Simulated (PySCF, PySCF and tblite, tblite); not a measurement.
**C₅H₁₁BO₂: a path driven as a shift of bonds, and NMR exchange**

How fast is a shift of bonds in C₅H₁₁BO₂ (`C=CCB(OC)OC`), and when do the exchanging lines merge?

Computed with tblite 0.8.0 (tight binding) and PySCF 2.14.0 (DFT, with response routines of our own); each step states its level. Atoms count from 0 throughout.

### 1 The starting structure

19 atoms, charge 0, multiplicity 1; geometry from: force field or distance geometry start.

Bonds of the start (Å): B3–O4 1.48, B3–O6 1.47, C0–C1 1.34, C0–H8 1.08, C0–H9 1.08, C1–C2 1.50, C1–H10 1.09, C2–B3 1.62, C2–H11 1.11, C2–H12 1.11, C5–H13 1.11, C5–H14 1.11, C5–H15 1.12, C7–H16 1.11, C7–H17 1.12, C7–H18 1.12, O4–C5 1.41, O6–C7 1.40.

### 2 GFN2-xTB relaxation, start minimum

What the job is given:

```
{"job": {"xc": "GFN2-xTB", "basis": "xTB", "kind": "relax"}, "charge": 0, "multiplicity": 1}
C      2.098300    -1.245500    -1.032700
C      1.299000    -1.570100    -0.012400
C      0.787000    -0.546500     0.959000
B     -0.406100     0.335100     0.309500
O     -1.001600     1.424700     1.106200
C     -0.328000     2.619100     0.781900
O     -0.921000     0.034700    -1.035800
C     -1.998400    -0.855500    -0.909900
H      2.370600    -0.211000    -1.210500
H      2.455500    -2.012100    -1.698300
H      1.048100    -2.620700     0.153900
H      0.375000    -1.057900     1.857800
H      1.598000     0.128700     1.287400
H     -0.775200     3.444200     1.366300
H     -0.434500     2.891400    -0.291400
H      0.750000     2.571900     1.084600
H     -1.691700    -1.827300    -0.459700
H     -2.388400    -1.087200    -1.931600
H     -2.846400    -0.406900    -0.331800
```

Command:

```sh
> OMP_NUM_THREADS=1 python ens_run.py task.json out
```

One launch serves the whole session.

The program printed:

```text
step      E/eV     max force
  0    -698.12775    2.424
  1    -698.34307    1.510
  2    -698.44804    1.016
  3    -698.49184    0.621
  4    -698.51511    0.282
  5    -698.53146    0.364
  6    -698.55155    0.386
  7    -698.57038    0.393
  8    -698.58742    0.288
  9    -698.60317    0.266
 10    -698.62058    0.323
 11    -698.64309    0.418
 12    -698.67708    0.544
 13    -698.72389    0.564
 14    -698.76089    0.481
 15    -698.79225    0.400
 16    -698.81757    0.333
 17    -698.82987    0.237
 18    -698.83807    0.206
 19    -698.84549    0.232
 20    -698.85743    0.258
 21    -698.87737    0.349
 22    -698.90489    0.402
 23    -698.93438    0.438
 24    -698.96436    0.445
 25    -698.99020    0.417
 26    -699.01035    0.687
 27    -699.04563    0.411
 28    -699.07434    0.331
 29    -699.09807    0.322
 30    -699.11168    0.343
 31    -699.13475    0.265
 32    -699.15082    0.255
 33    -699.16370    0.312
 34    -699.17427    0.309
 35    -699.18671    0.268
 36    -699.20444    0.331
 37    -699.22399    0.337
 38    -699.25119    0.425
 39    -699.29372    0.606
 40    -699.34342    0.695
 41    -699.38598    0.892
 42    -699.42009    0.859
 43    -699.47531    0.416
 44    -699.51748    0.391
 45    -699.54784    0.308
 46    -699.56456    0.299
 47    -699.59381    0.332
 48    -699.62145    0.342
 49    -699.64116    0.260
 50    -699.65008    0.204
 51    -699.65801    0.207
 52    -699.66781    0.190
 53    -699.67468    0.161
 54    -699.67805    0.115
 55    -699.67986    0.102
 56    -699.68132    0.103
 57    -699.68296    0.105
 58    -699.68478    0.087
 59    -699.68649    0.078
 60    -699.68802    0.091
 61    -699.68955    0.093
 62    -699.69113    0.079
 63    -699.69243    0.068
 64    -699.69338    0.072
 65    -699.69415    0.064
 66    -699.69501    0.069
 67    -699.69599    0.077
 68    -699.69687    0.059
 69    -699.69745    0.061
 70    -699.69782    0.046
 71    -699.69814    0.039
 72    -699.69847    0.037
 73    -699.69867    0.029
 74    -699.69880    0.022
 75    -699.69890    0.019
 76    -699.69900    0.021
 77    -699.69907    0.019
 78    -699.69913    0.016
 79    -699.69918    0.016
 80    -699.69924    0.017
 81    -699.69929    0.013
 82    -699.69933    0.011
 83    -699.69935    0.010
 84    -699.69936    0.010
 85    -699.69938    0.011
 86    -699.69941    0.012
 87    -699.69944    0.014
 88    -699.69947    0.012
 89    -699.69951    0.013
 90    -699.69955    0.016
 91    -699.69961    0.018
 92    -699.69967    0.021
 93    -699.69974    0.024
 94    -699.69983    0.024
 95    -699.69994    0.028
 96    -699.70006    0.028
 97    -699.70015    0.021
 98    -699.70021    0.018
 99    -699.70025    0.015
100    -699.70029    0.015
101    -699.70034    0.015
102    -699.70039    0.016
103    -699.70043    0.016
104    -699.70050    0.020
105    -699.70060    0.026
106    -699.70077    0.032
107    -699.70097    0.034
108    -699.70116    0.031
109    -699.70133    0.032
110    -699.70151    0.041
111    -699.70168    0.057
112    -699.70195    0.050
113    -699.70224    0.046
114    -699.70306    0.084
115    -699.70360    0.077
116    -699.70502    0.088
117    -699.70009    0.435
118    -699.70784    0.157
119    -699.70958    0.079
120    -699.71146    0.141
121    -699.71270    0.131
122    -699.71583    0.049
123    -699.71619    0.120
124    -699.71684    0.058
125    -699.71722    0.052
126    -699.71801    0.062
127    -699.71845    0.066
128    -699.71927    0.066
129    -699.71996    0.056
130    -699.72065    0.070
131    -699.72131    0.074
132    -699.72195    0.070
133    -699.72231    0.065
134    -699.72285    0.053
135    -699.72313    0.042
136    -699.72337    0.040
137    -699.72363    0.038
138    -699.72391    0.035
139    -699.72409    0.029
140    -699.72423    0.029
141    -699.72438    0.022
142    -699.72451    0.027
143    -699.72462    0.023
144    -699.72469    0.023
145    -699.72480    0.021
146    -699.72492    0.025
147    -699.72510    0.026
148    -699.72527    0.028
149    -699.72543    0.028
150    -699.72557    0.024
151    -699.72573    0.029
152    -699.72592    0.033
153    -699.72611    0.030
154    -699.72629    0.029
155    -699.72645    0.026
156    -699.72653    0.045
157    -699.72664    0.028
158    -699.72673    0.019
159    -699.72684    0.018
160    -699.72690    0.020
161    -699.72696    0.018
162    -699.72702    0.022
163    -699.72709    0.024
164    -699.72718    0.024
165    -699.72729    0.022
166    -699.72739    0.023
167    -699.72749    0.028
168    -699.72760    0.030
169    -699.72775    0.031
170    -699.72793    0.028
171    -699.72817    0.036
172    -699.72845    0.046
173    -699.72880    0.062
174    -699.72922    0.071
175    -699.72970    0.083
176    -699.73031    0.084
177    -699.73100    0.074
178    -699.73197    0.069
179    -699.73238    0.059
180    -699.73297    0.049
181    -699.73296    0.116
182    -699.73372    0.046
183    -699.73414    0.038
184    -699.73480    0.052
185    -699.73501    0.043
186    -699.73518    0.026
187    -699.73537    0.031
188    -699.73547    0.026
189    -699.73556    0.033
190    -699.73564    0.017
191    -699.73570    0.017
192    -699.73574    0.017
193    -699.73580    0.014
194    -699.73583    0.011
195    -699.73586    0.011
196    -699.73588    0.010
197    -699.73591    0.012
198    -699.73593    0.010
199    -699.73595    0.009
200    -699.73596    0.009
201    -699.73598    0.010
202    -699.73599    0.011
203    -699.73601    0.008
204    -699.73602    0.009
205    -699.73604    0.013
206    -699.73607    0.017
207    -699.73611    0.019
208    -699.73617    0.020
209    -699.73625    0.021
210    -699.73634    0.023
211    -699.73645    0.027
212    -699.73661    0.039
213    -699.73681    0.043
214    -699.73700    0.045
215    -699.73722    0.034
216    -699.73745    0.042
217    -699.73796    0.040
218    -699.73823    0.039
219    -699.73862    0.051
220    -699.73881    0.023
221    -699.73889    0.024
222    -699.73898    0.023
223    -699.73909    0.027
224    -699.73918    0.022
225    -699.73925    0.019
226    -699.73932    0.022
227    -699.73940    0.014
228    -699.73945    0.015
229    -699.73948    0.018
230    -699.73952    0.023
231    -699.73955    0.022
232    -699.73959    0.012
233    -699.73960    0.009
234    -699.73961    0.007
235    -699.73961    0.006
236    -699.73962    0.004
237    -699.73962    0.003
238    -699.73963    0.003
239    -699.73963    0.003
240    -699.73963    0.003
241    -699.73963    0.002
```

Relaxing gained 1.612 eV and moved the atoms by 0.81 Å on average (rms).

### 3 Relaxed scan, to the middle

What the job is given:

```
{"job": {"xc": "GFN2-xTB", "basis": "xTB", "coordinate": [["d", [3, 2], 1], ["d", [3, 0], -1]], "kind": "drive"}, "charge": 0, "multiplicity": 1}
C      2.454660    -1.394591    -0.893910
C      1.222567    -1.508359    -0.432320
C      0.718016    -0.849499     0.812340
B     -0.212206     0.422721     0.470959
O      0.308296     1.636798     0.752772
C     -0.390601     2.834729     0.491120
O     -1.458852     0.375205    -0.066029
C     -2.140721    -0.793252    -0.439796
H      3.199406    -0.814892    -0.374548
H      2.769984    -1.873395    -1.805657
H      0.495973    -2.095615    -0.980411
H      0.154562    -1.580128     1.398272
H      1.562524    -0.514759     1.412680
H     -1.286596     2.898567     1.112858
H     -0.691779     2.885565    -0.557293
H      0.281214     3.660664     0.725598
H     -1.917472    -1.626723     0.230707
H     -1.868447    -1.076113    -1.460600
H     -3.210332    -0.577673    -0.404204
```

The program printed:

```text
point  coordinate     E/eV
  0     -1.738     -699.73156
  1     -1.583     -699.71441
  2     -1.428     -699.69030
  3     -1.273     -699.66088
  4     -1.127     -699.64884
  5     -0.990     -699.55649
  6     -0.852     -699.41182
  7     -0.718     -699.20891
  8     -0.572     -698.95167
  9     -0.428     -698.64515
 10     -0.242     -698.26906
 11     -0.025     -698.04499
```

The highest point is number 11, 38.9 kcal/mol above the first.

### 4 Relaxed scan, from the middle, back

What the job is given:

```
{"job": {"xc": "GFN2-xTB", "basis": "xTB", "coordinate": [["d", [3, 2], 1], ["d", [3, 0], -1]], "kind": "drive"}, "charge": 0, "multiplicity": 1}
C      1.419007    -0.312436    -0.868229
C      0.981702    -1.371404    -0.075745
C      0.759099    -1.188207     1.307670
B      0.010230     0.147421     0.275529
O      0.408777     1.328004     0.919112
C      0.156748     2.561388     0.281634
O     -1.290235     0.116825    -0.215385
C     -1.982103    -1.036316    -0.600811
H      2.186644     0.352713    -0.511034
H      1.380443    -0.424134    -1.939682
H      0.457335    -2.185615    -0.562509
H      0.222033    -1.951577     1.844936
H      1.466016    -0.632396     1.898371
H     -0.878674     2.619751    -0.062849
H      0.824357     2.700746    -0.577504
H      0.341228     3.342280     1.020270
H     -1.994158    -1.781790     0.201614
H     -1.542626    -1.488997    -1.497675
H     -3.005995    -0.734828    -0.822349
```

The program printed:

```text
point  coordinate     E/eV
  0     -0.267     -698.31895
  1     -0.434     -698.65034
  2     -0.584     -698.97405
  3     -0.718     -699.21337
  4     -0.854     -699.41837
  5     -0.985     -699.55501
  6     -1.122     -699.64780
  7     -1.260     -699.69594
```

### 5 Relaxed scan, from the middle, on

job is that of step 4.

The program printed:

```text
point  coordinate     E/eV
  0      0.160     -698.06637
  1      0.350     -698.22639
  2      0.526     -698.46083
  3      0.685     -698.73008
  4      0.838     -699.39034
  5      0.976     -699.54863
  6      1.114     -699.64320
  7      1.260     -699.69650
```

### 6 Nudged elastic band, leg 1

What the job is given:

```
{"job": {"xc": "GFN2-xTB", "basis": "xTB", "kind": "neb"}, "charge": 0, "multiplicity": 1}
C      1.570835    -1.171335    -1.378302
C      1.316855    -1.689908    -0.190869
C      0.702885    -0.946638     0.959726
B     -0.086032     0.395400     0.556015
O      0.445751     1.567510     0.963812
C     -0.148289     2.817056     0.686039
O     -1.259295     0.421357    -0.135488
C     -1.928590    -0.731716    -0.579136
H      1.328047    -0.146419    -1.606065
H      2.032656    -1.743460    -2.165856
H      1.578967    -2.722716     0.009753
H      0.034555    -1.630208     1.491384
H      1.503596    -0.696991     1.660371
H     -1.235671     2.735389     0.647477
H      0.212529     3.191785    -0.275047
H      0.147917     3.506872     1.477464
H     -2.355276    -1.279299     0.266305
H     -1.253176    -1.395409    -1.124199
H     -2.734512    -0.407961    -1.239252
```

The program printed:

```text
image   E - E0 / eV
  0       0.0000
  1       0.0416
  2       0.4575
  3      18.9439
  4       1.5132
  5       0.0325
  6       0.0002
```

The run did not converge, so its numbers are no properties of the molecule.

### 7 Saddle search, leg 1

What the job is given:

```
{"job": {"xc": "GFN2-xTB", "basis": "xTB", "kind": "saddle"}, "charge": 0, "multiplicity": 1}
C      1.423227    -0.315669    -0.869037
C      0.985922    -1.374637    -0.076554
C      0.763318    -1.191440     1.306861
B      0.014450     0.144188     0.274720
O      0.412996     1.324771     0.918303
C      0.160968     2.558155     0.280825
O     -1.286015     0.113592    -0.216194
C     -1.977884    -1.039549    -0.601620
H      2.190863     0.349480    -0.511843
H      1.384663    -0.427367    -1.940491
H      0.461554    -2.188848    -0.563317
H      0.226253    -1.954810     1.844127
H      1.470235    -0.635629     1.897563
H     -0.874455     2.616518    -0.063658
H      0.828577     2.697513    -0.578312
H      0.345448     3.339047     1.019462
H     -1.989939    -1.785023     0.200805
H     -1.538406    -1.492230    -1.498484
H     -3.001775    -0.738061    -0.823157
```

The program printed:

```text
step      E/eV     max force
  0    -698.04499   0.6686
  1    -698.02578   0.2420
  2    -698.02750   0.2036
  3    -698.03026   0.1588
  4    -698.02758   0.3881
  5    -698.03237   0.0547
  6    -698.03421   0.0304
  7    -698.03457   0.1166
  8    -698.03473   0.0230
  9    -698.03499   0.0289
 10    -698.03502   0.0020
lowest wavenumbers (cm-1): -510.6 70.7 83.6 136.1 169.1 180.7
```

Point group C1; 1 imaginary mode, 511i cm⁻¹, carried by B3, C2, C0, C1. It was not shown to link both ends.

### 8 DFT refinement, start: PBE0-D3(BJ)/def2-SVP

What the job is given:

```
{"job": {"xc": "PBE0", "basis": "def2-SVP", "kind": "refine"}, "charge": 0, "multiplicity": 1}
C      1.570835    -1.171335    -1.378302
C      1.316855    -1.689908    -0.190869
C      0.702885    -0.946638     0.959726
B     -0.086032     0.395400     0.556015
O      0.445751     1.567510     0.963812
C     -0.148289     2.817056     0.686039
O     -1.259295     0.421357    -0.135488
C     -1.928590    -0.731716    -0.579136
H      1.328047    -0.146419    -1.606065
H      2.032656    -1.743460    -2.165856
H      1.578967    -2.722716     0.009753
H      0.034555    -1.630208     1.491384
H      1.503596    -0.696991     1.660371
H     -1.235671     2.735389     0.647477
H      0.212529     3.191785    -0.275047
H      0.147917     3.506872     1.477464
H     -2.355276    -1.279299     0.266305
H     -1.253176    -1.395409    -1.124199
H     -2.734512    -0.407961    -1.239252
```

The program printed:

```text
step      E/eV     max force
  0    -10117.61423   0.8130
  1    -10117.66807   0.3639
  2    -10117.66992   0.2573
  3    -10117.67096   0.2581
  4    -10117.67165   0.2557
  5    -10117.67356   0.1869
  6    -10117.67505   0.2207
  7    -10117.66842   0.2988
  8    -10117.67766   0.1044
  9    -10117.67728   0.1173
 10    -10117.67841   0.0678
 11    -10117.67762   0.2105
 12    -10117.67923   0.0366
 13    -10117.67960   0.0401
 14    -10117.68023   0.0782
 15    -10117.68052   0.0502
 16    -10117.68052   0.0591
 17    -10117.68079   0.0192
 18    -10117.68084   0.0307
 19    -10117.68089   0.0105
```

Run time: 5.3 min. Hardware: 1 thread of Arm Neoverse V2, shared host; peak memory 0.66 GiB.

Relaxing gained 0.067 eV and moved the atoms by 0.17 Å on average (rms).

**DFT refinement, saddle of leg 1: PBE0-D3(BJ)/def2-SVP**

What the job is given:

```
{"job": {"xc": "PBE0", "basis": "def2-SVP", "kind": "refine"}, "charge": 0, "multiplicity": 1}
C      1.315774    -0.364677    -0.871874
C      0.966332    -1.398209     0.023421
C      0.866083    -1.156517     1.395528
B      0.004524     0.127391     0.319795
O      0.415118     1.316319     0.947584
C      0.148081     2.536509     0.291363
O     -1.340668     0.048292    -0.016229
C     -1.950593    -0.992991    -0.725000
H      2.126663     0.301383    -0.624739
H      1.198835    -0.549272    -1.928690
H      0.423032    -2.246070    -0.379171
H      0.388739    -1.894350     2.019189
H      1.572330    -0.518544     1.897440
H     -0.914814     2.629177     0.055457
H      0.724495     2.616622    -0.637566
H      0.444032     3.332883     0.973779
H     -1.963032    -1.919381    -0.139322
H     -1.445910    -1.181156    -1.679345
H     -2.979022    -0.687408    -0.921621
```

The program printed:

```text
step      E/eV     max force
  0    -10116.00238   1.0333
  1    -10116.09264   0.2828
  2    -10116.10221   0.2469
  3    -10116.10420   0.0966
  4    -10116.10505   0.0237
  5    -10116.10504   0.0597
  6    -10116.10520   0.0204
  7    -10116.10527   0.0661
  8    -10116.10533   0.0167
  9    -10116.10527   0.0432
 10    -10116.10537   0.0083
```

It took 2.9 min on 1 thread of Arm Neoverse V2, shared host; peak memory 0.66 GiB.

The energy fell by 0.103 eV, and the atoms moved 0.10 Å (root mean square).

### 9 DFT refinement, end: PBE0-D3(BJ)/def2-SVP

What the job is given:

```
{"job": {"xc": "PBE0", "basis": "def2-SVP", "kind": "refine"}, "charge": 0, "multiplicity": 1}
C      1.151598    -0.670184    -0.723488
C      1.154752    -1.786321     0.280329
C      0.728733    -1.686479     1.526140
B      0.171446     0.554507    -0.368899
O      0.751656     1.724837    -0.031562
C      0.022509     2.888049     0.295321
O     -1.189064     0.484341    -0.402401
C     -1.900011    -0.679378    -0.740526
H      2.175785    -0.299118    -0.811024
H      0.894262    -1.089166    -1.700605
H      1.565031    -2.726365    -0.071456
H      0.772581    -2.515005     2.213581
H      0.322381    -0.764404     1.908329
H     -0.996953     2.643473     0.595967
H     -0.009172     3.550552    -0.573163
H      0.543283     3.390182     1.112518
H     -1.552931    -1.537986    -0.160641
H     -1.787517    -0.904000    -1.805110
H     -2.952883    -0.493301    -0.524015
```

The program printed:

```text
step      E/eV     max force
  0    -10117.61391   0.8088
  1    -10117.66408   0.3992
  2    -10117.67317   0.1855
  3    -10117.67006   0.1857
  4    -10117.67490   0.1382
  5    -10117.67360   0.1216
  6    -10117.67570   0.0754
  7    -10117.67621   0.0979
  8    -10117.67676   0.0686
  9    -10117.67756   0.0547
 10    -10117.67790   0.0526
 11    -10117.67718   0.1121
 12    -10117.67661   0.2065
 13    -10117.66521   0.5247
 14    -10117.67781   0.0502
 15    -10117.67829   0.0345
 16    -10117.67839   0.0644
 17    -10117.67853   0.0316
 18    -10117.67858   0.0138
```

Wall time 5 min (1 thread of Arm Neoverse V2, shared host); peak memory 0.66 GiB.

Gain 0.065 eV; displacement 0.16 Å root mean square.

(Continued in part 2 of 3.)
